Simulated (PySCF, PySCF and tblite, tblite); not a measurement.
# C₇H₈: a scan of ring puckering, part 3 of 4

PySCF and tblite. Atoms count from 0. The steps go on from the part before.

## 16. Couplings, coordinate held at -32: B3LYP/6-31G*+pcJ-1

The job: settings as JSON, then the geometry in Å.

```
{"job": {"kind": "j", "xc": "B3LYP", "basis": {"default": "6-31G*", "H": "pcJ-1"}, "nuclei": ["H"], "every": 2, "pop": false}, "charge": 0, "multiplicity": 1}
C      2.677209     0.595581    -0.559909
C      1.514181     0.416159    -0.336166
C      0.112683     0.147284    -0.097435
C     -0.635090     1.409559     0.290802
C     -0.603189    -0.753896    -1.086274
C     -1.330401    -1.285701    -0.098591
C     -0.201822    -1.109298     0.881140
H      3.694572     0.767286    -0.750518
H     -0.168556     1.862516     1.163700
H     -0.602946     2.127028    -0.527431
H     -1.674341     1.182592     0.516591
H     -0.764149    -0.617697    -2.142787
H     -2.154862    -1.980118    -0.081481
H      0.560671    -1.874160     0.819697
H     -0.423749    -0.865837     1.923077
```

The log of the run:

```text
coarse grid: 12568 points
cycle   1  E = -271.3908599444  dE =  1.021e+00  |g| = 4.781e-01  |ddm| = 3.975e+00
cycle   2  E = -271.3960541347  dE = -5.194e-03  |g| = 4.618e-01  |ddm| = 1.027e+00
cycle   3  E = -271.4539283032  dE = -5.787e-02  |g| = 4.335e-02  |ddm| = 5.358e-01
cycle   4  E = -271.4542328365  dE = -3.045e-04  |g| = 2.556e-02  |ddm| = 7.994e-02
cycle   5  E = -271.4543687851  dE = -1.359e-04  |g| = 1.220e-02  |ddm| = 3.170e-02
cycle   6  E = -271.4544044489  dE = -3.566e-05  |g| = 2.966e-03  |ddm| = 1.278e-02
cycle   7  E = -271.4544065764  dE = -2.127e-06  |g| = 6.819e-04  |ddm| = 3.110e-03
final grid: 121432 points
cycle   8  E = -271.4016438360  dE = -3.719e-05  |g| = 6.676e-03  |ddm| = 3.710e-02
cycle   9  E = -271.4016348818  dE =  8.954e-06  |g| = 8.866e-03  |ddm| = 1.750e-02
cycle  10  E = -271.4016544800  dE = -1.960e-05  |g| = 2.541e-03  |ddm| = 1.121e-02
cycle  11  E = -271.4016560820  dE = -1.602e-06  |g| = 3.695e-04  |ddm| = 2.294e-03
cycle  12  E = -271.4016561104  dE = -2.834e-08  |g| = 1.522e-04  |ddm| = 5.953e-04
cycle  13  E = -271.4016561152  dE = -4.798e-09  |g| = 7.280e-05  |ddm| = 2.075e-04
cycle  14  E = -271.4016561165  dE = -1.365e-09  |g| = 1.279e-05  |ddm| = 7.289e-05
cycle  15  E = -271.4016561166  dE = -3.968e-11  |g| = 2.199e-06  |ddm| = 1.365e-05
converged SCF energy = -271.4016561166

Indirect spin-spin couplings (Hz)
  i      j    bonds     total        FC       PSO       DSO        SD
  7 H    8 H    5     -0.293     0.060     0.439    -0.792         -
  7 H    9 H    5     -0.227     0.127     0.464    -0.818         -
  7 H   10 H    5     -0.875    -0.410     0.882    -1.346         -
  7 H   11 H    5     -0.296     0.037     0.506    -0.839         -
  7 H   12 H    6     -0.530    -0.140     0.684    -1.073         -
  7 H   13 H    5     -0.165     0.126     0.303    -0.594         -
  7 H   14 H    5     -0.353     0.010     0.632    -0.994         -
  8 H    9 H    2    -14.672   -14.266     2.059    -2.465         -
  8 H   10 H    2    -12.719   -12.235     1.969    -2.453         -
  8 H   11 H    4     -0.594    -0.044     1.215    -1.765         -
  8 H   12 H    5     -0.851    -0.414     1.009    -1.446         -
  8 H   13 H    4      0.944     1.303     0.850    -1.209         -
  8 H   14 H    4      0.196    -0.057    -0.524     0.777         -
  9 H   10 H    2    -13.947   -13.487     1.960    -2.419         -
  9 H   11 H    4      0.157     0.110    -0.055     0.102         -
  9 H   13 H    4      1.543     2.075     1.321    -1.853         -
  9 H   14 H    4     -0.763    -0.305     1.119    -1.578         -
 10 H   11 H    4     -0.353    -0.130     0.491    -0.714         -
 10 H   12 H    5      0.660     0.707     0.138    -0.185         -
 10 H   13 H    4     -0.540    -0.044     1.243    -1.739         -
 11 H   12 H    3      3.118     3.853     0.874    -1.609         -
 11 H   13 H    4     -4.128    -3.536     1.144    -1.736         -
 11 H   14 H    4      6.371     7.173     1.608    -2.410         -
 12 H   13 H    3      1.186     1.681     1.017    -1.511         -
 12 H   14 H    3     -0.477    -0.098     0.930    -1.310         -
 13 H   14 H    2     -6.838    -6.383     1.995    -2.449         -
```

It took 31 s on 1 thread of Arm Neoverse N1, shared host; peak memory 0.86 GiB.

Key values: HOMO -6.63 eV, LUMO -0.37 eV; dipole 0.71 D.

## 17. Couplings, coordinate held at -6.8: B3LYP/6-31G*+pcJ-1

The job: settings as JSON, then the geometry in Å.

```
{"job": {"kind": "j", "xc": "B3LYP", "basis": {"default": "6-31G*", "H": "pcJ-1"}, "nuclei": ["H"], "every": 2, "pop": false}, "charge": 0, "multiplicity": 1}
C      2.620823     0.471874    -0.624048
C      1.460306     0.341263    -0.359947
C      0.057567     0.164881    -0.057473
C     -0.584205     1.487005     0.349427
C     -0.732076    -0.624889    -1.087135
C     -1.113628    -1.552282    -0.216817
C     -0.258087    -1.031164     0.903911
H      3.638267     0.591223    -0.849465
H     -0.093625     1.885757     1.235510
H     -0.488642     2.213081    -0.455767
H     -1.640534     1.337623     0.563076
H     -0.948889    -0.411389    -2.117481
H     -1.732274    -2.429412    -0.279080
H      0.606238    -1.651846     1.132733
H     -0.768033    -0.759337     1.827695
```

The log of the run:

```text
coarse grid: 12568 points
cycle   1  E = -271.4212076688  dE =  1.018e+00  |g| = 4.855e-01  |ddm| = 3.880e+00
cycle   2  E = -271.4260703855  dE = -4.863e-03  |g| = 4.702e-01  |ddm| = 1.011e+00
cycle   3  E = -271.4862521451  dE = -6.018e-02  |g| = 4.595e-02  |ddm| = 5.422e-01
cycle   4  E = -271.4865042464  dE = -2.521e-04  |g| = 3.318e-02  |ddm| = 8.891e-02
cycle   5  E = -271.4867302082  dE = -2.260e-04  |g| = 1.572e-02  |ddm| = 3.966e-02
cycle   6  E = -271.4867912745  dE = -6.107e-05  |g| = 2.340e-03  |ddm| = 1.505e-02
cycle   7  E = -271.4867924917  dE = -1.217e-06  |g| = 7.457e-04  |ddm| = 2.664e-03
final grid: 121432 points
cycle   8  E = -271.4342205752  dE = -3.731e-05  |g| = 6.693e-03  |ddm| = 3.404e-02
cycle   9  E = -271.4342126548  dE =  7.920e-06  |g| = 8.656e-03  |ddm| = 1.661e-02
cycle  10  E = -271.4342314119  dE = -1.876e-05  |g| = 2.440e-03  |ddm| = 1.083e-02
cycle  11  E = -271.4342328905  dE = -1.479e-06  |g| = 3.701e-04  |ddm| = 2.139e-03
cycle  12  E = -271.4342329190  dE = -2.852e-08  |g| = 1.499e-04  |ddm| = 5.895e-04
cycle  13  E = -271.4342329241  dE = -5.047e-09  |g| = 6.208e-05  |ddm| = 1.896e-04
cycle  14  E = -271.4342329250  dE = -9.760e-10  |g| = 1.096e-05  |ddm| = 6.607e-05
converged SCF energy = -271.4342329250

Indirect spin-spin couplings (Hz)
  i      j    bonds     total        FC       PSO       DSO        SD
  7 H    8 H    5     -0.245     0.109     0.447    -0.801         -
  7 H    9 H    5     -0.238     0.114     0.442    -0.794         -
  7 H   10 H    5     -0.842    -0.376     0.888    -1.355         -
  7 H   11 H    5     -0.308     0.027     0.524    -0.859         -
  7 H   12 H    6     -0.501    -0.118     0.630    -1.013         -
  7 H   13 H    5     -0.259     0.033     0.285    -0.577         -
  7 H   14 H    5     -0.631    -0.235     0.751    -1.147         -
  8 H    9 H    2    -14.162   -13.749     2.078    -2.491         -
  8 H   10 H    2    -12.965   -12.490     2.024    -2.499         -
  8 H   11 H    4     -0.687    -0.170     1.217    -1.734         -
  8 H   12 H    5     -0.679    -0.226     1.022    -1.475         -
  8 H   13 H    4      0.769     1.000     0.554    -0.784         -
  8 H   14 H    4      0.349     0.108    -0.487     0.728         -
  9 H   10 H    2    -13.529   -13.069     2.013    -2.472         -
  9 H   12 H    5     -0.238     0.224     0.984    -1.447         -
  9 H   13 H    4      0.991     1.512     1.282    -1.803         -
 10 H   11 H    4     -0.229    -0.089     0.384    -0.525         -
 10 H   12 H    5      0.201     0.436     0.447    -0.682         -
 10 H   13 H    4     -0.461     0.002     1.156    -1.620         -
 10 H   14 H    4      0.295    -0.102    -0.801     1.198         -
 11 H   12 H    3      2.873     3.640     0.889    -1.656         -
 11 H   13 H    4     -3.361    -2.645     1.354    -2.070         -
 11 H   14 H    4     -0.228     0.539     1.480    -2.246         -
 12 H   13 H    3      1.557     1.959     0.957    -1.359         -
 12 H   14 H    3      1.085     1.474     0.943    -1.332         -
 13 H   14 H    2    -14.846   -14.480     1.943    -2.309         -
```

Run time: 30 s. Hardware: 1 thread of Arm Neoverse N1, shared host; peak memory 0.83 GiB.

In short: HOMO -6.78 eV, LUMO 0.33 eV; dipole 0.60 D.

## 18. Couplings, coordinate held at 19.8: B3LYP/6-31G*+pcJ-1

The job: settings as JSON, then the geometry in Å.

```
{"job": {"kind": "j", "xc": "B3LYP", "basis": {"default": "6-31G*", "H": "pcJ-1"}, "nuclei": ["H"], "every": 2, "pop": false}, "charge": 0, "multiplicity": 1}
C      2.506698     0.306940    -0.729816
C      1.354275     0.261770    -0.409151
C     -0.036433     0.217232    -0.025591
C     -0.528643     1.592159     0.414859
C     -0.874299    -0.566826    -1.022620
C     -0.728430    -1.702789    -0.343650
C     -0.350959    -1.000839     0.932439
H      3.517646     0.347382    -1.006940
H      0.034662     1.935414     1.280547
H     -0.397092     2.312237    -0.390755
H     -1.584357     1.546706     0.674293
H     -1.169198    -0.321708    -2.027360
H     -1.031415    -2.720239    -0.516933
H      0.485049    -1.392205     1.514317
H     -1.197854    -0.803771     1.582048
```

The log of the run:

```text
coarse grid: 12568 points
cycle   1  E = -271.4097173621  dE =  1.022e+00  |g| = 4.847e-01  |ddm| = 3.848e+00
cycle   2  E = -271.4148980796  dE = -5.181e-03  |g| = 4.676e-01  |ddm| = 1.002e+00
cycle   3  E = -271.4745791568  dE = -5.968e-02  |g| = 4.195e-02  |ddm| = 5.393e-01
cycle   4  E = -271.4747595904  dE = -1.804e-04  |g| = 3.183e-02  |ddm| = 8.087e-02
cycle   5  E = -271.4749725432  dE = -2.130e-04  |g| = 1.472e-02  |ddm| = 3.823e-02
cycle   6  E = -271.4750259540  dE = -5.341e-05  |g| = 2.330e-03  |ddm| = 1.363e-02
cycle   7  E = -271.4750273108  dE = -1.357e-06  |g| = 3.908e-04  |ddm| = 2.898e-03
final grid: 121432 points
cycle   8  E = -271.4219023851  dE = -3.679e-05  |g| = 6.511e-03  |ddm| = 3.453e-02
cycle   9  E = -271.4218958981  dE =  6.487e-06  |g| = 8.205e-03  |ddm| = 1.568e-02
cycle  10  E = -271.4219126110  dE = -1.671e-05  |g| = 2.452e-03  |ddm| = 1.038e-02
cycle  11  E = -271.4219141131  dE = -1.502e-06  |g| = 3.106e-04  |ddm| = 2.118e-03
cycle  12  E = -271.4219141341  dE = -2.106e-08  |g| = 1.103e-04  |ddm| = 4.705e-04
cycle  13  E = -271.4219141373  dE = -3.119e-09  |g| = 1.688e-05  |ddm| = 1.471e-04
cycle  14  E = -271.4219141373  dE = -5.571e-11  |g| = 7.721e-06  |ddm| = 2.241e-05
converged SCF energy = -271.4219141373

Indirect spin-spin couplings (Hz)
  i      j    bonds     total        FC       PSO       DSO        SD
  7 H    8 H    5     -0.261     0.094     0.443    -0.799         -
  7 H    9 H    5     -0.247     0.106     0.431    -0.783         -
  7 H   10 H    5     -0.863    -0.396     0.891    -1.358         -
  7 H   11 H    5     -0.358    -0.005     0.549    -0.902         -
  7 H   12 H    6     -0.383    -0.033     0.562    -0.912         -
  7 H   13 H    5     -0.236     0.064     0.318    -0.618         -
  7 H   14 H    5     -0.992    -0.554     0.877    -1.314         -
  8 H    9 H    2    -14.538   -14.127     2.099    -2.510         -
  8 H   10 H    2    -13.154   -12.684     2.070    -2.540         -
  8 H   11 H    4     -0.946    -0.451     1.199    -1.693         -
  8 H   12 H    5     -0.245     0.213     1.040    -1.497         -
  9 H   10 H    2    -13.327   -12.872     2.064    -2.519         -
  9 H   12 H    5     -0.271     0.199     1.011    -1.481         -
  9 H   13 H    4     -0.485     0.003     1.187    -1.674         -
  9 H   14 H    4     -0.306     0.110     1.047    -1.463         -
 10 H   11 H    4     -0.206    -0.108     0.334    -0.432         -
 10 H   13 H    4     -0.455    -0.099     0.900    -1.256         -
 10 H   14 H    4      0.293    -0.205    -1.047     1.545         -
 11 H   12 H    3      2.978     3.732     0.882    -1.636         -
 11 H   13 H    4      4.324     5.110     1.558    -2.345         -
 11 H   14 H    4     -4.833    -4.171     1.252    -1.913         -
 12 H   13 H    3      0.524     0.886     0.929    -1.291         -
 12 H   14 H    3      1.593     2.050     0.984    -1.441         -
 13 H   14 H    2    -11.692   -11.288     1.964    -2.367         -
```

Wall time 30 s (1 thread of Arm Neoverse N1, shared host); peak memory 0.86 GiB.

In short: HOMO -6.67 eV, LUMO 0.00 eV; dipole 0.64 D.

## 19. Couplings, coordinate held at -19.9: B3LYP/6-31G*+pcJ-1

The job: settings as JSON, then the geometry in Å.

```
{"job": {"kind": "j", "xc": "B3LYP", "basis": {"default": "6-31G*", "H": "pcJ-1"}, "nuclei": ["H"], "every": 2, "pop": false}, "charge": 0, "multiplicity": 1}
C      2.659981     0.533102    -0.592139
C      1.498982     0.382744    -0.339616
C      0.096221     0.151009    -0.072303
C     -0.616522     1.439065     0.315677
C     -0.659729    -0.683078    -1.092947
C     -1.246932    -1.415731    -0.149672
C     -0.224745    -1.057734     0.895387
H      3.677022     0.677875    -0.805019
H     -0.152481     1.869662     1.201110
H     -0.552022     2.162032    -0.495500
H     -1.665579     1.239689     0.524004
H     -0.841633    -0.504931    -2.137667
H     -1.985216    -2.198198    -0.165704
H      0.591012    -1.771520     0.960069
H     -0.571275    -0.792793     1.895833
```

The log of the run:

```text
coarse grid: 12568 points
cycle   1  E = -271.4124081879  dE =  1.019e+00  |g| = 4.826e-01  |ddm| = 3.903e+00
cycle   2  E = -271.4172233387  dE = -4.815e-03  |g| = 4.676e-01  |ddm| = 1.023e+00
cycle   3  E = -271.4766348461  dE = -5.941e-02  |g| = 4.568e-02  |ddm| = 5.463e-01
cycle   4  E = -271.4769225876  dE = -2.877e-04  |g| = 3.058e-02  |ddm| = 8.726e-02
cycle   5  E = -271.4771080749  dE = -1.855e-04  |g| = 1.543e-02  |ddm| = 3.773e-02
cycle   6  E = -271.4771668958  dE = -5.882e-05  |g| = 2.414e-03  |ddm| = 1.490e-02
cycle   7  E = -271.4771682191  dE = -1.323e-06  |g| = 7.191e-04  |ddm| = 2.598e-03
final grid: 121432 points
cycle   8  E = -271.4240035479  dE = -3.647e-05  |g| = 6.594e-03  |ddm| = 3.512e-02
cycle   9  E = -271.4239956522  dE =  7.896e-06  |g| = 8.575e-03  |ddm| = 1.692e-02
cycle  10  E = -271.4240141167  dE = -1.846e-05  |g| = 2.334e-03  |ddm| = 1.087e-02
cycle  11  E = -271.4240154683  dE = -1.352e-06  |g| = 3.812e-04  |ddm| = 2.091e-03
cycle  12  E = -271.4240154982  dE = -2.986e-08  |g| = 1.600e-04  |ddm| = 5.928e-04
cycle  13  E = -271.4240155039  dE = -5.671e-09  |g| = 6.788e-05  |ddm| = 2.045e-04
cycle  14  E = -271.4240155050  dE = -1.178e-09  |g| = 1.049e-05  |ddm| = 6.820e-05
cycle  15  E = -271.4240155051  dE = -2.797e-11  |g| = 1.988e-06  |ddm| = 1.121e-05
converged SCF energy = -271.4240155051

Indirect spin-spin couplings (Hz)
  i      j    bonds     total        FC       PSO       DSO        SD
  7 H    8 H    5     -0.262     0.093     0.452    -0.806         -
  7 H    9 H    5     -0.236     0.116     0.453    -0.805         -
  7 H   10 H    5     -0.839    -0.375     0.885    -1.349         -
  7 H   11 H    5     -0.294     0.037     0.510    -0.840         -
  7 H   12 H    6     -0.532    -0.144     0.658    -1.047         -
  7 H   13 H    5     -0.219     0.073     0.293    -0.585         -
  7 H   14 H    5     -0.467    -0.089     0.688    -1.067         -
  8 H    9 H    2    -14.247   -13.834     2.070    -2.483         -
  8 H   10 H    2    -12.914   -12.437     1.989    -2.465         -
  8 H   11 H    4     -0.573    -0.038     1.220    -1.755         -
  8 H   12 H    5     -0.864    -0.419     1.014    -1.459         -
  8 H   13 H    4      1.016     1.328     0.745    -1.057         -
  8 H   14 H    4      0.336     0.067    -0.554     0.823         -
  9 H   10 H    2    -13.745   -13.286     1.979    -2.439         -
  9 H   12 H    5     -0.198     0.249     0.966    -1.412         -
  9 H   13 H    4      1.654     2.185     1.317    -1.848         -
  9 H   14 H    4     -0.282     0.171     1.126    -1.579         -
 10 H   11 H    4     -0.279    -0.100     0.431    -0.610         -
 10 H   12 H    5      0.355     0.493     0.283    -0.421         -
 10 H   13 H    4     -0.446     0.044     1.223    -1.713         -
 10 H   14 H    4      0.244    -0.066    -0.596     0.906         -
 11 H   12 H    3      2.958     3.713     0.889    -1.644         -
 11 H   13 H    4     -4.866    -4.212     1.240    -1.895         -
 11 H   14 H    4      3.665     4.455     1.561    -2.351         -
 12 H   13 H    3      1.596     2.038     0.979    -1.422         -
 12 H   14 H    3      0.427     0.806     0.934    -1.313         -
 13 H   14 H    2    -11.943   -11.540     1.957    -2.359         -
```

It took 32 s on 1 thread of Arm Neoverse N1, shared host; peak memory 0.82 GiB.

Key values: HOMO -6.75 eV, LUMO 0.06 eV; dipole 0.63 D.

## 20. Couplings, coordinate held at 6.7: B3LYP/6-31G*+pcJ-1

The job: settings as JSON, then the geometry in Å.

```
{"job": {"kind": "j", "xc": "B3LYP", "basis": {"default": "6-31G*", "H": "pcJ-1"}, "nuclei": ["H"], "every": 2, "pop": false}, "charge": 0, "multiplicity": 1}
C      2.562294     0.385404    -0.681414
C      1.405268     0.299932    -0.385735
C      0.006228     0.193033    -0.038073
C     -0.554474     1.546222     0.387391
C     -0.800614    -0.585058    -1.063659
C     -0.924063    -1.655939    -0.288061
C     -0.302131    -1.009434     0.917981
H      3.576711     0.464399    -0.936960
H     -0.025024     1.915304     1.263731
H     -0.437736     2.268915    -0.417916
H     -1.612252     1.454446     0.625281
H     -1.054405    -0.348839    -2.080647
H     -1.383715    -2.620268    -0.409015
H      0.569549    -1.505783     1.344220
H     -1.005960    -0.763552     1.710487
```

The log of the run:

```text
coarse grid: 12568 points
cycle   1  E = -271.4205545247  dE =  1.018e+00  |g| = 4.863e-01  |ddm| = 3.874e+00
cycle   2  E = -271.4256175184  dE = -5.063e-03  |g| = 4.699e-01  |ddm| = 1.001e+00
cycle   3  E = -271.4858444440  dE = -6.023e-02  |g| = 4.395e-02  |ddm| = 5.342e-01
cycle   4  E = -271.4860498136  dE = -2.054e-04  |g| = 3.313e-02  |ddm| = 8.485e-02
cycle   5  E = -271.4862794283  dE = -2.296e-04  |g| = 1.523e-02  |ddm| = 3.937e-02
cycle   6  E = -271.4863366533  dE = -5.723e-05  |g| = 2.324e-03  |ddm| = 1.434e-02
cycle   7  E = -271.4863379122  dE = -1.259e-06  |g| = 6.147e-04  |ddm| = 2.836e-03
final grid: 121432 points
cycle   8  E = -271.4334163331  dE = -3.773e-05  |g| = 6.558e-03  |ddm| = 3.391e-02
cycle   9  E = -271.4334088551  dE =  7.478e-06  |g| = 8.465e-03  |ddm| = 1.559e-02
cycle  10  E = -271.4334266721  dE = -1.782e-05  |g| = 2.478e-03  |ddm| = 1.031e-02
cycle  11  E = -271.4334281994  dE = -1.527e-06  |g| = 3.477e-04  |ddm| = 2.144e-03
cycle  12  E = -271.4334282241  dE = -2.468e-08  |g| = 1.466e-04  |ddm| = 5.328e-04
cycle  13  E = -271.4334282289  dE = -4.857e-09  |g| = 5.936e-05  |ddm| = 1.808e-04
cycle  14  E = -271.4334282298  dE = -8.912e-10  |g| = 1.133e-05  |ddm| = 6.715e-05
converged SCF energy = -271.4334282298

Indirect spin-spin couplings (Hz)
  i      j    bonds     total        FC       PSO       DSO        SD
  7 H    8 H    5     -0.246     0.109     0.445    -0.801         -
  7 H    9 H    5     -0.241     0.110     0.435    -0.786         -
  7 H   10 H    5     -0.839    -0.373     0.890    -1.357         -
  7 H   11 H    5     -0.330     0.013     0.534    -0.877         -
  7 H   12 H    6     -0.441    -0.071     0.595    -0.965         -
  7 H   13 H    5     -0.273     0.021     0.294    -0.588         -
  7 H   14 H    5     -0.853    -0.434     0.825    -1.244         -
  8 H    9 H    2    -14.318   -13.904     2.092    -2.505         -
  8 H   10 H    2    -13.134   -12.665     2.050    -2.519         -
  8 H   11 H    4     -0.836    -0.334     1.206    -1.708         -
  8 H   12 H    5     -0.420     0.038     1.033    -1.491         -
  8 H   13 H    4      0.379     0.506     0.312    -0.439         -
  8 H   14 H    4      0.190     0.036    -0.290     0.444         -
  9 H   10 H    2    -13.378   -12.920     2.045    -2.503         -
  9 H   12 H    5     -0.261     0.209     0.999    -1.469         -
 10 H   11 H    4     -0.224    -0.107     0.360    -0.477         -
 10 H   13 H    4     -0.477    -0.064     1.035    -1.448         -
 10 H   14 H    4      0.289    -0.187    -0.988     1.464         -
 11 H   12 H    3      2.879     3.647     0.885    -1.653         -
 11 H   13 H    4      0.350     1.113     1.471    -2.233         -
 11 H   14 H    4     -3.673    -2.952     1.364    -2.086         -
 12 H   13 H    3      1.163     1.538     0.941    -1.316         -
 12 H   14 H    3      1.516     1.930     0.956    -1.370         -
 13 H   14 H    2    -14.787   -14.422     1.946    -2.310         -
```

Wall time 30 s (1 thread of Arm Neoverse N1, shared host); peak memory 0.86 GiB.

In short: HOMO -6.75 eV, LUMO 0.29 eV; dipole 0.61 D.

(Continued in part 4 of 4.)
